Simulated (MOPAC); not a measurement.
**AM1 run of CH5FOSi (SMILES CO[SiH2]F)**

Wanted: a geometry optimisation of CH5FOSi. 

The calculation is run with MOPAC 23.2.5.

10 further runs of the same task are left out: 10 set aside as unsound or not needed.

**1. The molecule**

The species is CH5FOSi (9 atoms), meant as a singlet with charge 0. SMILES: `CO[SiH2]F`. All atoms were displaced at random from a relaxed shape. The run starts from this shape.

Bond lengths: C1–O2 1.420 Å, O2–Si3 1.641 Å, Si3–F4 1.609 Å, C1–H5 1.073 Å, C1–H6 1.067 Å, C1–H7 1.098 Å, Si3–H8 1.463 Å, Si3–H9 1.489 Å. Some angles: C1–O2–Si3 124.7°, O2–Si3–F4 111.3°, O2–C1–H5 110.4°, O2–C1–H6 108.1°, O2–C1–H7 109.9°, O2–Si3–H8 106.4°, O2–Si3–H9 111.5°, F4–Si3–H8 107.8°, F4–Si3–H9 105.4°, H5–C1–H6 110.6°.

**2. A structure relaxation at AM1**

ch5fosi.mop

```
CYCLES=300 MULLIK GNORM=0.01 DISP PRECISE AM1 AUX(PRECISION=6) THREADS=1
CH5FOSi, AM1
CO[SiH2]F
C     -0.288188 1     1.155289 1    -0.706744 1
O     -0.762471 1    -0.059678 1    -0.145130 1
Si     0.164509 1    -1.130595 1     0.683836 1
F      1.204459 1    -1.879575 1    -0.289424 1
H      0.190376 1     0.969460 1    -1.648767 1
H     -1.121511 1     1.809509 1    -0.831854 1
H      0.428580 1     1.627830 1    -0.022493 1
H     -0.750595 1    -2.138176 1     1.221570 1
H      1.002101 1    -0.448264 1     1.707939 1
```

Launch:

```bash
mopac ch5fosi.mop
```

ch5fosi.out:

```text
MOPAC v23.2.5
AM1 CALCULATION RESULTS
[...]
 *  GNORM      - EXIT WHEN GRADIENT NORM DROPS BELOW 0.010
[...]
           Empirical Formula: C H5 O Si F  =     9 atoms
      MOLECULAR POINT GROUP   :   C1
[...]
 CYCLE:     1 TIME:   0.000 TIME LEFT:  2.00D  GRAD.:   173.643 HEAT: -146.9221
[...]
 CYCLE:    65 TIME:   0.000 TIME LEFT:  2.00D  GRAD.:     0.006 HEAT: -156.5307
[...]
     SCF FIELD WAS ACHIEVED
[...]
                              SUM =       -156.53071 KCAL/MOL = FINAL HEAT OF FORMATION
          TOTAL ENERGY            =      -1088.78697 EV
          ELECTRONIC ENERGY       =      -2726.73831 EV
          CORE-CORE REPULSION     =       1637.95134 EV
          COSMO AREA              =        112.36 SQUARE ANGSTROMS
          COSMO VOLUME            =        100.69 CUBIC ANGSTROMS
          GRADIENT NORM           =          0.00568          =       0.00189 PER ATOM
          IONIZATION POTENTIAL    =         11.093047 EV
          HOMO LUMO ENERGIES (EV) =        -11.093  1.021
          NO. OF FILLED LEVELS    =         13
          MOLECULAR WEIGHT        =         80.1338         POINT GROUP:  C1
[...]
                             CARTESIAN COORDINATES
   1    C       -0.230349568     1.080952956    -0.673986005
   2    O       -0.880192603    -0.005054049    -0.092800197
   3   Si        0.198025843    -1.145691015     0.717124022
   4    F        1.138164961    -1.782358883    -0.431224870
   5    H        0.581864150     0.737701953    -1.366956979
   6    H       -1.009948974     1.640460328    -1.255769147
   7    H        0.203007237     1.751145053     0.114281959
   8    H       -0.656936838    -2.136692955     1.338829127
   9    H        1.011225734    -0.475660304     1.714356434
           Empirical Formula: C H5 O Si F  =     9 atoms
      MOLECULAR POINT GROUP   :   C1
[...]
              NET ATOMIC CHARGES AND DIPOLE CONTRIBUTIONS
  ATOM NO.   TYPE          CHARGE      No. of ELECS.   s-Pop       p-Pop
    1          C          -0.044549        4.0445     1.23029     2.81426
    2          O          -0.555075        6.5551     1.86968     4.68539
    3         Si           1.403764        2.5962     0.78943     1.80680
    4          F          -0.461614        7.4616     1.87908     5.58254
    5          H           0.052110        0.9479     0.94789
    6          H           0.098214        0.9018     0.90179
    7          H           0.048554        0.9514     0.95145
    8          H          -0.251497        1.2515     1.25150
    9          H          -0.289907        1.2899     1.28991
 DIPOLE           X         Y         Z       TOTAL
 POINT-CHG.     0.310     0.620     1.271     1.447
 HYBRID         0.388     0.026    -0.320     0.504
 SUM            0.698     0.645     0.951     1.344
[...]
 * JOB ENDED NORMALLY *
[...]
```

Run time: 0.16 s. Hardware: 1 thread of Arm Neoverse N1, shared host.

The path in brief:

```csv
step,energy from the first frame kept (eV),largest force (eV/Å)
0,0.0000,4.8049
3,-0.3277,2.1842
6,-0.3865,0.3501
9,-0.3953,0.1932
12,-0.4018,0.0885
15,-0.4082,0.0728
18,-0.4099,0.0441
21,-0.4102,0.0152
24,-0.4104,0.0201
27,-0.4109,0.0344
30,-0.4116,0.0539
33,-0.4134,0.0161
36,-0.4141,0.0174
39,-0.4143,0.0130
42,-0.4144,0.0149
45,-0.4151,0.0821
48,-0.4161,0.0587
51,-0.4165,0.0259
54,-0.4166,0.0101
57,-0.4167,0.0070
60,-0.4167,0.0078
63,-0.4167,0.0009
64,-0.4167,0.0001
```

After the run. Bond lengths: C1–O2 1.393 Å, O2–Si3 1.766 Å, Si3–F4 1.615 Å, C1–H5 1.121 Å, C1–H6 1.122 Å, C1–H7 1.122 Å, Si3–H8 1.449 Å, Si3–H9 1.451 Å. Some angles: C1–O2–Si3 114.2°, O2–Si3–F4 106.5°, O2–C1–H5 110.9°, O2–C1–H6 106.3°, O2–C1–H7 110.7°, O2–Si3–H8 106.2°, O2–Si3–H9 111.0°, F4–Si3–H8 112.3°, F4–Si3–H9 110.2°, H5–C1–H6 109.6°.

**3. Outcome**

At AM1:

| quantity | value |
| --- | --- |
| total energy at the end | -40.01218 Eh |
| dipole moment | 1.34 D |
| HOMO energy | -11.09 eV |
| LUMO energy | 1.02 eV |
| HOMO–LUMO gap | 12.11 eV |
| heat of formation | -156.5 kcal/mol |

At the final geometry: Bond lengths: C1–O2 1.393 Å, O2–Si3 1.766 Å, Si3–F4 1.615 Å, C1–H5 1.121 Å, C1–H6 1.122 Å, C1–H7 1.122 Å, Si3–H8 1.449 Å, Si3–H9 1.451 Å. Some angles: C1–O2–Si3 114.2°, O2–Si3–F4 106.5°, O2–C1–H5 110.9°, O2–C1–H6 106.3°, O2–C1–H7 110.7°, O2–Si3–H8 106.2°, O2–Si3–H9 111.0°, F4–Si3–H8 112.3°, F4–Si3–H9 110.2°, H5–C1–H6 109.6°. The optimisation took 64 steps and changed the energy by -0.417 eV. Mulliken charges run from -0.61 on O2 to +1.67 on Si3.
